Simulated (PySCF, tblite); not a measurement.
# C4H10BNO: geometry, infrared bands and NMR shifts

Aim: predict the infrared bands and NMR shifts of C4H10BNO (`CNB1CCOC1`).

The runs use tblite 0.8.0 and PySCF 2.14.0, with density-fitted response routines of our own; the level of theory stands in each step. All values are computed, except where a source is named. Atoms are numbered from 0 throughout.

### 1 The starting structure

17 atoms, charge 0, multiplicity 1; geometry from: force field or distance geometry start.

Bonds of the start (Å): C0–N1 1.47, N1–B2 1.49, B2–C3 1.60, C3–C4 1.51, C4–O5 1.37, O5–C6 1.38, C6–B2 1.60, C0–H7 1.11, C0–H8 1.10, C0–H9 1.10, N1–H10 1.05, C3–H11 1.11, C3–H12 1.11, C4–H13 1.11, C4–H14 1.11, C6–H15 1.10, C6–H16 1.11.

### 2 Relaxing the molecule with GFN2-xTB

What the job is given:

```
{"job": {"kind": "relax", "xc": "GFN2-xTB", "basis": "xTB"}, "charge": 0, "multiplicity": 1}
C      2.446800    -0.016600     0.351000
N      1.439400    -0.077700    -0.722000
B      0.045200     0.090600    -0.219000
C     -1.151600    -0.955900    -0.066400
C     -1.897000    -0.311400     1.072400
O     -1.840400     1.053000     0.931200
C     -0.730400     1.428900     0.205800
H      2.077100    -0.632800     1.198700
H      2.618300     1.011500     0.710800
H      3.415100    -0.414100     0.007200
H      1.566300    -1.031800    -1.152400
H     -1.709700    -0.928300    -1.026800
H     -0.763800    -1.962200     0.181400
H     -2.946100    -0.665300     1.170100
H     -1.407800    -0.610700     2.017100
H     -0.061400     2.140400     0.713600
H     -1.106900     1.894100    -0.733300
```

Started as:

```console
> OMP_NUM_THREADS=1 python probes_run.py task.json out
```

This one command runs all jobs of the session in turn.

The log of the run:

```text
step      E/eV     max force
  0    -594.62322    2.235
  1    -594.86866    1.279
  2    -594.95770    0.752
  3    -595.01807    0.708
  4    -595.06620    0.558
  5    -595.10970    0.519
  6    -595.14282    0.474
  7    -595.17049    0.491
  8    -595.19134    0.290
  9    -595.20850    0.337
 10    -595.22883    0.367
 11    -595.25765    0.534
 12    -595.29811    0.635
 13    -595.34340    0.560
 14    -595.37805    0.524
 15    -595.40426    0.468
 16    -595.43359    0.422
 17    -595.47197    0.656
 18    -595.51570    0.633
 19    -595.55830    0.510
 20    -595.59787    0.621
 21    -595.62887    0.646
 22    -595.66039    0.657
 23    -595.68582    0.335
 24    -595.70093    0.292
 25    -595.70889    0.244
 26    -595.71757    0.201
 27    -595.72351    0.175
 28    -595.72760    0.166
 29    -595.73408    0.196
 30    -595.74100    0.196
 31    -595.74823    0.167
 32    -595.75442    0.149
 33    -595.76006    0.157
 34    -595.76529    0.176
 35    -595.77057    0.186
 36    -595.77557    0.169
 37    -595.78058    0.221
 38    -595.78623    0.220
 39    -595.79361    0.220
 40    -595.80079    0.152
 41    -595.80491    0.133
 42    -595.80833    0.144
 43    -595.81103    0.149
 44    -595.81468    0.143
 45    -595.81931    0.173
 46    -595.82469    0.185
 47    -595.82995    0.169
 48    -595.83453    0.153
 49    -595.83952    0.160
 50    -595.84550    0.205
 51    -595.85245    0.180
 52    -595.85779    0.225
 53    -595.86324    0.246
 54    -595.86832    0.184
 55    -595.87377    0.154
 56    -595.87735    0.135
 57    -595.88032    0.096
 58    -595.88208    0.099
 59    -595.88417    0.102
 60    -595.88589    0.087
 61    -595.88740    0.086
 62    -595.88869    0.087
 63    -595.89017    0.094
 64    -595.89191    0.097
 65    -595.89395    0.105
 66    -595.89568    0.123
 67    -595.89678    0.087
 68    -595.89777    0.080
 69    -595.89883    0.056
 70    -595.90035    0.064
 71    -595.90116    0.057
 72    -595.90194    0.065
 73    -595.90263    0.065
 74    -595.90370    0.070
 75    -595.90490    0.077
 76    -595.90602    0.075
 77    -595.90670    0.054
 78    -595.90711    0.040
 79    -595.90741    0.034
 80    -595.90766    0.031
 81    -595.90787    0.038
 82    -595.90807    0.034
 83    -595.90825    0.032
 84    -595.90838    0.027
 85    -595.90846    0.018
 86    -595.90851    0.015
 87    -595.90855    0.011
 88    -595.90857    0.010
 89    -595.90858    0.011
 90    -595.90859    0.009
```

Relaxation path: (not every step is listed)

```tsv
step	energy from step 0 (eV)	largest force (eV/Å)
0	0.0000	2.2351
1	-0.2454	1.2790
2	-0.3345	0.7516
3	-0.3949	0.7076
4	-0.4430	0.5580
5	-0.4865	0.5194
6	-0.5196	0.4736
7	-0.5473	0.4913
8	-0.5681	0.2902
15	-0.7810	0.4680
22	-1.0372	0.6572
29	-1.1109	0.1959
36	-1.1524	0.1689
43	-1.1878	0.1490
50	-1.2223	0.2049
57	-1.2571	0.0963
64	-1.2687	0.0971
71	-1.2779	0.0573
78	-1.2839	0.0396
85	-1.2852	0.0175
86	-1.2853	0.0147
87	-1.2853	0.0107
88	-1.2854	0.0099
89	-1.2854	0.0107
90	-1.2854	0.0093
```

Close pairs (by a distance rule), those that changed most:

```tsv
bond	before (Å)	after (Å)	change (Å)
N1–B2	1.492	1.375	-0.117
O5–C6	1.378	1.431	+0.053
N1–H10	1.054	1.010	-0.044
C4–O5	1.373	1.413	+0.040
C3–C4	1.506	1.537	+0.031
C0–N1	1.473	1.447	-0.026
C6–H16	1.114	1.093	-0.021
C4–H13	1.111	1.092	-0.019
```

The next job starts from the end point, and lists it.

### 3 Vibrational analysis with GFN2-xTB

What the job is given:

```
{"job": {"kind": "ir", "xc": "GFN2-xTB", "basis": "xTB"}, "charge": 0, "multiplicity": 1}
C      2.577690     0.275079    -0.027116
N      1.392399    -0.549200    -0.121529
B      0.090176    -0.184034     0.127141
C     -1.208535    -1.097669     0.010000
C     -2.255211    -0.224379     0.720770
O     -1.883380     1.129205     0.560078
C     -0.456780     1.236644     0.607813
H      3.235124    -0.079170     0.771894
H      2.286577     1.299686     0.188150
H      3.136833     0.255292    -0.965882
H      1.609855    -1.496155    -0.398695
H     -1.495118    -1.235305    -1.034754
H     -1.152069    -2.086874     0.461867
H     -3.265240    -0.325108     0.317987
H     -2.278843    -0.476889     1.794021
H     -0.149219     1.474120     1.639881
H     -0.191256     2.096783    -0.012074
```

The log of the run:

```text
mode    cm-1     km/mol
  1      89.2      0.54
  2     128.2      0.28
  3     168.3      0.87
  4     178.0      4.17
  5     213.8      5.01
  6     332.4      0.57
  7     397.6      1.47
  8     514.8      0.65
  9     617.9      7.59
 10     649.9     54.02
 11     717.7     36.60
 12     776.0      5.99
 13     847.3     34.85
 14     936.7     31.53
 15     958.3     27.90
 16     997.0     34.14
 17    1033.9      3.41
 18    1067.0     31.99
 19    1080.7     16.09
 20    1110.1      2.65
 21    1130.0     92.93
 22    1156.4      0.98
 23    1166.5      9.25
 24    1209.3     14.01
 25    1246.1      5.50
 26    1262.7      7.92
 27    1322.3     19.06
 28    1333.3     27.12
 29    1411.4      9.03
 30    1464.7      9.84
 31    1464.9      5.58
 32    1480.9     11.74
 33    1483.0     17.62
 34    1489.9      0.54
 35    1536.9    226.19
 36    2819.7     34.73
 37    2827.8    133.73
 38    2947.5     41.46
 39    2949.8     39.39
 40    2963.6     51.38
 41    2971.1     64.96
 42    2972.2     54.19
 43    3003.0     48.55
 44    3052.7     17.19
 45    3425.7      2.99
```

Which atoms move in the most intense modes:

```tsv
cm⁻¹	km/mol	atoms
650	54.0	H10 41 %, N1 10 %
1130	92.9	B2 25 %, H8 19 %, N1 16 %, C0 11 %
1537	226.2	B2 40 %, N1 39 %
2828	133.7	H14 77 %, H15 15 %
2964	51.4	H13 60 %, H11 31 %
2971	65.0	H9 65 %, H7 24 %
2972	54.2	H11 51 %, H13 31 %
3003	48.5	H12 88 %
```

### 4 Shielding tensors: PBE0/pcSseg-1

The job, as its differences from that of step 3:

```diff
@@ -1,2 +1,2 @@
-{"job": {"kind": "ir", "xc": "GFN2-xTB", "basis": "xTB"}, "charge": 0, "multiplicity": 1}
+{"job": {"kind": "nmr", "xc": "PBE0", "basis": "pcSseg-1"}, "charge": 0, "multiplicity": 1}
 C      2.577690     0.275079    -0.027116
```

Method: GIAO PBE0/pcSseg-1 NMR shielding, non-relativistic, gas phase.

The log of the run:

```text
coarse grid: 13784 points
cycle   1  E = -312.7655302086  dE =  8.602e-01  |g| = 6.133e-01  |ddm| = 3.508e+00
cycle   2  E = -312.7153932271  dE =  5.014e-02  |g| = 8.247e-01  |ddm| = 1.279e+00
cycle   3  E = -312.8453439328  dE = -1.300e-01  |g| = 9.854e-02  |ddm| = 7.890e-01
cycle   4  E = -312.8469446384  dE = -1.601e-03  |g| = 3.716e-02  |ddm| = 8.765e-02
cycle   5  E = -312.8472470977  dE = -3.025e-04  |g| = 6.657e-03  |ddm| = 3.342e-02
cycle   6  E = -312.8472554501  dE = -8.352e-06  |g| = 1.849e-03  |ddm| = 5.632e-03
final grid: 131960 points
cycle   7  E = -312.8950308988  dE = -3.187e-05  |g| = 1.300e-02  |ddm| = 2.678e-02
cycle   8  E = -312.8949987212  dE =  3.218e-05  |g| = 1.865e-02  |ddm| = 1.920e-02
cycle   9  E = -312.8950638829  dE = -6.516e-05  |g| = 1.504e-03  |ddm| = 1.182e-02
cycle  10  E = -312.8950643735  dE = -4.905e-07  |g| = 1.490e-04  |ddm| = 1.411e-03
cycle  11  E = -312.8950643778  dE = -4.316e-09  |g| = 3.742e-05  |ddm| = 1.477e-04
cycle  12  E = -312.8950643780  dE = -2.410e-10  |g| = 1.772e-05  |ddm| = 3.810e-05
converged SCF energy = -312.8950643780

GIAO shielding tensors (ppm)
atom      isotropic    diamagn.    paramagn.     s11        s22        s33       span
  0 C      150.097     243.415     -93.319    130.097    135.333    184.859     54.762
  1 N      159.112     320.431    -161.320     68.519    193.058    215.757    147.237
  2 B       51.745     193.198    -141.453     28.607     33.063     93.564     64.956
  3 C      163.781     254.683     -90.902    143.114    171.230    176.997     33.883
  4 C      113.136     244.829    -131.693     70.529    102.974    165.904     95.374
  5 O      294.039     396.005    -101.966    217.565    290.797    373.754    156.188
  6 C      122.849     251.413    -128.564     90.737    103.777    174.032     83.295
  7 H       28.635      27.186       1.449     24.093     26.619     35.192     11.099
  8 H       28.982      29.483      -0.501     24.697     29.488     32.761      8.064
  9 H       28.703      27.479       1.224     24.250     26.578     35.281     11.031
 10 H       27.687      32.717      -5.029     19.964     28.763     34.334     14.370
 11 H       30.463      32.146      -1.683     26.062     28.831     36.497     10.435
 12 H       30.907      32.003      -1.096     27.107     29.054     36.560      9.452
 13 H       27.402      28.778      -1.376     22.856     26.567     32.782      9.926
 14 H       28.009      29.735      -1.726     22.614     27.749     33.664     11.050
 15 H       28.185      30.658      -2.474     23.077     27.948     33.529     10.452
 16 H       27.750      31.404      -3.655     23.349     27.289     32.611      9.263
```

Run time: 48 s. Hardware: 1 thread of Arm Neoverse N1, shared host; peak memory 0.75 GiB.

Shifts follow as δ = σ(reference) − σ, with reference shieldings (ppm) from runs at the same level and on the same kind of geometry: 1H TMS 31.72, 13C TMS 186.9, 15N NH3 267.7, 17O H2O 336.1, 11B BF3·OEt2 100.1. The references are single molecules in the gas phase, so shifts against H2O, NH3, PH3, H3PO4 or CFCl3 are not on the usual liquid scales and can be off by tens of ppm. Atoms listed in one row are averaged.

```tsv
atoms	environment	σ (ppm)	δ (ppm)	δ scaled to CDCl3
C4	sp3 CH2 bonded to O	113.1	73.8	70.1
C6	sp3 CH2 bonded to B and O	122.8	64.1	60.6
C0	methyl carbon bonded to N	150.1	36.8	34.0
C3	sp3 CH2 bonded to B	163.8	23.1	20.7
H10	hydrogen on a nitrogen bonded to C, B	27.69	4.03	–
H13, H14	hydrogen on an sp3 CH2 bonded to O	27.71	4.01	3.89
H15, H16	hydrogen on an sp3 CH2 bonded to B and O	27.97	3.75	3.64
H7, H8, H9	hydrogen on a methyl carbon bonded to N	28.77	2.94	2.88
H11, H12	hydrogen on an sp3 CH2 bonded to B	30.69	1.03	1.08
N1	nitrogen bonded to C, B, H	159.1	108.6	–
B2	boron bonded to 2 C, N, in a 5-membered ring	51.7	48.3	–
O5	ether oxygen	294.0	42.0	–
```

The scaled column applies a straight-line fit of computed shieldings to shifts measured in CDCl3 (root-mean-square error 0.16 ppm for H, 1.9 ppm for C).

The run also stored atomic charges by several schemes (e):

```tsv
atoms	Mulliken	IAO	Hirshfeld	ESP fit
C0	-0.10	-0.30	-0.06	-0.06
N1	-0.50	-0.36	-0.17	-0.60
B2	0.48	0.23	0.16	0.39
C3	-0.51	-0.43	-0.16	-0.56
C4	0.08	-0.04	0.00	0.37
O5	-0.53	-0.41	-0.17	-0.57
C6	-0.15	-0.21	-0.08	0.27
```

Mayer bond orders: C0–N1 0.97, N1–B2 1.36, B2–C3 0.94, C3–C4 1.04, C4–O5 0.94, O5–C6 0.90, C6–B2 0.98.

Ring of atoms B2, C3, C4, O5, C6: NICS(0) -2.8, NICS(1) -2.6, NICS(1)zz -3.7 ppm (means of both faces).

The fields below are evaluated on a grid from the run's orbitals.

Frontier orbitals at PBE0/pcSseg-1, with the share of their density that lies nearest to each atom:

```tsv
orbital	energy (eV)	lies on
HOMO	-6.61	O5 62 %; H14, H15 about 9 % each
LUMO	0.86	B2 46 %; N1 13 %; H11 9 %
```

ELF in a plane through or near 10 of the atoms.

Ten even steps from '0' (0.00) to '9' (1.00):
```
0000000000000000000000000000
0000000000000000000000000000
0000000000000000000000000000
0000000000000000000000000000
0000000000001221014410000000
0000001671003563158740000000
0000008999103512778840000000
0000007999203542855610000000
0000014999105996368646750000
0000135335223475034289992000
0000378328676628688499993000
0000367657228269328668971000
0000134216765277415311210000
0000000028982035565200000000
0000000039992002564100000000
0000000017960001332000000000
0000000000000000000000000000
0000000000000000000000000000
0000000000000000000000000000
0000000000000000000000000000
```
The map spans 11.8 Å across and 9.0 Å up, centred on the molecule. Atoms in the plane (x, y in Å): C0 (-2.6, 0.0), N1 (-1.4, -0.7), B2 (-0.1, -0.2), C3 (1.3, -1.0), C4 (2.3, 0.1), O5 (1.8, 1.3), C6 (0.4, 1.3), H8 (-2.4, 1.0), H10 (-1.5, -1.7), H13 (3.3, -0.1).

On the surface of density 0.002 e/bohr³ the electrostatic potential runs from -1.93 V near O5 to 1.65 V near H10.

### 5 Results

| quantity | value |
| --- | --- |
| strongest single infrared mode (GFN2-xTB) | 1537 cm⁻¹, 226 km/mol |
| zero-point energy (GFN2-xTB) | 89.9 kcal/mol |
| 13C shifts against TMS (PBE0/pcSseg-1) | 73.8, 64.1, 36.8, 23.1 ppm |
| 1H shifts against TMS (PBE0/pcSseg-1, means over atoms taken as alike) | 4.03, 4.01, 3.75, 2.94, 1.03 ppm |
| 15N shifts against NH3 (PBE0/pcSseg-1) | 108.6 ppm |
| 11B shifts against BF3·OEt2 (PBE0/pcSseg-1) | 48.3 ppm |
| 17O shifts against H2O (PBE0/pcSseg-1) | 42.0 ppm |
| surface potential, least and greatest | -1.93 V and 1.65 V |

The optimisation took 90 steps and gained 1.285 eV; among the close pairs (by a distance rule), N1–B2 changed most, from 1.492 to 1.375 Å. No mode is imaginary among the 45: a minimum at this level. The strongest single mode, at 1537 cm⁻¹, moves mainly B2 and N1. GFN2-xTB is a fitted tight-binding method: band positions and strengths are rough. Its intensities can rank the bands wrongly. The most deshielded carbon is C4 (sp3 CH2 bonded to O), at 73.8 ppm: deshielded by the electronegative neighbour. At PBE0/pcSseg-1: Shielding is most anisotropic at O5 (span 156 ppm, paramagnetic term -102 ppm).
